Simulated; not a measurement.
# Zr3TiTe: one candidate of a structure search, part 3 of 3

Where does this trial cell of Zr3TiTe go when cell and atoms are let free?

DFT PBE, scalar-relativistic, plane waves, PAW. The steps go on from the part before.

## Step 4: Spin check on a coarse mesh

File input.yaml:

```yaml
crystal:
  lattice:
    - [5.7840775278, 0.0, 0.0]
    - [-2.8920387639, 5.0091580765, 0.0]
    - [0.0, 0.0, 5.175653096]
  atoms:
    - { symbol: Zr, position: [0.5, 0.0, 0.0], spin: 1.0 }
    - { symbol: Zr, position: [0.0, 0.5, 0.0], spin: 1.0 }
    - { symbol: Zr, position: [0.5, 0.5, 0.0], spin: 1.0 }
    - { symbol: Ti, position: [0.0, 0.0, 0.0], spin: 1.0 }
    - { symbol: Te, position: [0.0, 0.0, 0.5] }
basis:
  ecutwfc: 420
kpoints:
  mp_grid: { grid: [3, 3, 4] }
hamiltonian:
  xc: pbe
scf:
  occupations: { method: gaussian, width: 0.1 }
  lower_state_search: "off"
output:
  forces: true
  stress: true
  eigenvalues: true
  populations: true
magnetization:
  spin_polarized: true
```

Started as:

```console
dft run input.yaml --threads 1 --pin off --max-ram 2560MiB --backend cpu --events-out ev --progress --plain --runs-dir out
```

Standard output, cut to the lines that bear on the results:

```text
[...]
SCF converged after 18 iterations
Magnetization: 0.0000 μB (32.0000 up, 32.0000 down)
Absolute magnetization: 0.0000 μB (∫|ρ↑−ρ↓|, with the PAW one-centre terms)
Spin contamination: 0.0000 ħ² per cell (⟨S²⟩ above its minimum at these occupations)
[...]
        0.000000      -0.307715       0.000000
        0.000000       0.000000       0.430717
  P = ⅓ Tr σ = -0.0616 GPa (-0.616 kbar)
--- Band table (eV; the first three rows and the last of 18) ---
[...]
--- Löwdin populations: 5 sites ---
  site symbol       q [e]    m [muB]
     0     Zr     11.9203     0.0000
     1     Zr     11.9203     0.0000
     2     Zr     11.9203     0.0000
     3     Ti     11.7944    -0.0000
     4     Te     16.1273    -0.0000
  spilling = 0.004956 (of n_electrons = 64.000000)
```

Run time: 34 s. Hardware: 1 thread of AMD EPYC (Zen 3), shared host; peak memory 0.51 GiB.

Per atom:

```
atom  Löwdin electrons
 Zr1             11.92
 Zr2             11.92
 Zr3             11.92
 Ti4             11.79
 Te5             16.13
```

The Löwdin counts miss 0.32 of the 64 electrons, which the atomic orbitals do not span, so they are no charges.

The same cell is solved with trial moments on Ti and Zr. The largest site moment that stays is 0.00 μB and the cell's total 0.00 μB. The workflow keeps spin only above 0.25 μB on a site, so the next run goes without spin.

## Step 5: Full relaxation

The end of the coarse run is made exact in the group found at a tolerance of 0.06 Å and reduced to its primitive cell.

File input.yaml:

```yaml
crystal:
  lattice:
    - [5.7840775278, 0.0, 0.0]
    - [-2.8920387639, 5.0091580765, 0.0]
    - [0.0, 0.0, 5.175653096]
  atoms:
    - { symbol: Zr, position: [0.5, 0.0, 0.0] }
    - { symbol: Zr, position: [0.0, 0.5, 0.0] }
    - { symbol: Zr, position: [0.5, 0.5, 0.0] }
    - { symbol: Ti, position: [0.0, 0.0, 0.0] }
    - { symbol: Te, position: [0.0, 0.0, 0.5] }
basis:
  ecutwfc: 420
kpoints:
  mp_grid: { grid: [6, 6, 8] }
hamiltonian:
  xc: pbe
scf:
  occupations: { method: gaussian, width: 0.1 }
output:
  forces: true
  stress: true
  eigenvalues: true
relax:
  adjacent_minimum: "off"
  f_tol: 0.01
  max_steps: 80
  cell: { stress_tol: 0.05 }
```

Started as:

```console
dft run input.yaml --threads 1 --pin off --max-ram 2560MiB --backend cpu --events-out ev --progress --plain --runs-dir out
```

Standard output, cut to the lines that bear on the results:

```text
Warning: RAYON_NUM_THREADS=1 ignored (pool sized by the plan → 1); use --threads N
[...]
[... 5 set-up lines as earlier in the session ...]
[...]
Crystal: 5 atoms, lattice volume = 149.956 Å³
[...]
  cell:  # Å, volume = 150.0018 Å³
    - [5.7892151867265005, 0.0, 0.0]
    - [-2.8946075933632502, 5.013607419679822, 0.0]
    - [0.0, 0.0, 5.168048119206037]
  atoms:
    - { symbol: Zr, position: [0.5, -1.922408830953168e-36, 0.0] }
    - { symbol: Zr, position: [0.0, 0.5, 0.0] }
    - { symbol: Zr, position: [0.5, 0.5, 0.0] }
    - { symbol: Ti, position: [-2.9035351135524032e-36, -1.922408830953168e-36, 0.0] }
    - { symbol: Te, position: [7.795408506564716e-37, 1.2816058873021117e-36, 0.5] }
```

Run time: 93 s. Hardware: 1 thread of AMD EPYC (Zen 3), shared host; peak memory 0.55 GiB.

Relaxation path:

```csv
step,energy from step 1 (eV/cell),largest force component (eV/Å),pressure (GPa),volume (Å³)
1,0.0000,0.0000,0.01,149.96
2,-0.0001,0.0000,-0.02,150.00
3,-0.0001,0.0000,-0.02,150.00
```

Step 1 is the start. Step 3 repeats the geometry before it on a plane-wave basis chosen anew for that cell, so its energy need not be comparable with the rows above.

|  | before | after | change |
| --- | --- | --- | --- |
| a (Å) | 5.784 | 5.789 | +0.1 % |
| b (Å) | 5.784 | 5.789 | +0.1 % |
| c (Å) | 5.176 | 5.168 | -0.1 % |
| volume (Å³/atom) | 29.99 | 30.00 | 0.0 % |
| shortest distance (Å) | 2.588 | 2.584 | -0.1 % |
| space group (0.01 Å) | P6/mmm | P6/mmm | same |

Forces and stress were held to the start's 24 operations: a distortion of lower symmetry was not tested.

## Step 6: Changing settings: basis.precision f64, occupations.method tetrahedron_uncorrected, eigensolver.kind davidson, width left out

File input.yaml:

```yaml
crystal:
  lattice:
    - [5.7892151867, 0.0, 0.0]
    - [-2.8946075934, 5.0136074197, 0.0]
    - [0.0, 0.0, 5.1680481192]
  atoms:
    - { symbol: Zr, position: [0.5, 0.0, 0.0] }
    - { symbol: Zr, position: [0.0, 0.5, 0.0] }
    - { symbol: Zr, position: [0.5, 0.5, 0.0] }
    - { symbol: Ti, position: [0.0, 0.0, 0.0] }
    - { symbol: Te, position: [0.0, 0.0, 0.5] }
basis:
  ecutwfc: 420
  precision: f64
kpoints:
  mp_grid: { grid: [6, 6, 8] }
hamiltonian:
  xc: pbe
scf:
  occupations: { method: tetrahedron_uncorrected }
  eigensolver: { kind: davidson }
output:
  forces: true
  eigenvalues: true
  stress: true
```

Started as:

```console
dft run input.yaml --threads 1 --pin off --max-ram 2560MiB --backend cpu --events-out ev --progress --plain --runs-dir out
```

Standard output, cut to the lines that bear on the results:

```text
Warning: RAYON_NUM_THREADS=1 ignored (pool sized by the plan → 1); use --threads N
[...]
[... 5 set-up lines as earlier in the session ...]
[...]
  atom   2  Zr     0.00000000     0.00000000     0.00000000
  atom   3  Zr     0.00000000     0.00000000     0.00000000
  atom   4  Ti     0.00000000    -0.00000000     0.00000000
  atom   5  Te     0.00000000     0.00000000     0.00000000
[...]
--- Stress (GPa, compression-positive) ---
        0.142295      -0.000000       0.000000
       -0.000000       0.142295       0.000000
        0.000000       0.000000      -0.056265
  P = ⅓ Tr σ = 0.0761 GPa (0.761 kbar)
--- Band table (eV; the first three rows and the last of 35) ---
[...]
```

Wall time 56 s (1 thread of AMD EPYC (Zen 3), shared host); peak memory 0.51 GiB.

```
    run     ending         energy change  pressure (GPa)  gap (eV)  force (eV/Å)  cycles  time
 step 5  converged                     0             0.0      0.00          0.00       -  93 s
variant  converged  +14.4 meV/atom (σ→0)             0.1      0.00          0.00      11  56 s
```

Changing the arithmetic precision, smearing and solver moves the energy by +14.4 meV/atom (σ→0 values).

## Step 7: Outcome

This closing draws on all 3 parts. Changes of volume or cell count from the first structure of part 1.

| quantity | value |
| --- | --- |
| symmetry at the end (tolerance 0.05 Å) | space group P6/mmm (No. 191) |
| conventional cell | a = 5.789 Å, b = 5.789 Å, c = 5.168 Å, α = 90.00°, β = 90.00°, γ = 120.00° |
| volume | 30.00 Å³/atom |
| energy over the elements | +0.72 eV/atom |
| gap on the mesh | none (metal) |

**Reading.** The space group P6/mmm (No. 191) is kept, and the volume per atom grows by 23.0 % from the first guess. With a positive formation energy it can't be a ground state. No finished test with a distortion of lower symmetry is shown, so the end may be a saddle point. Spin-orbit coupling is left out for Te. Other magnetic orders were not searched.
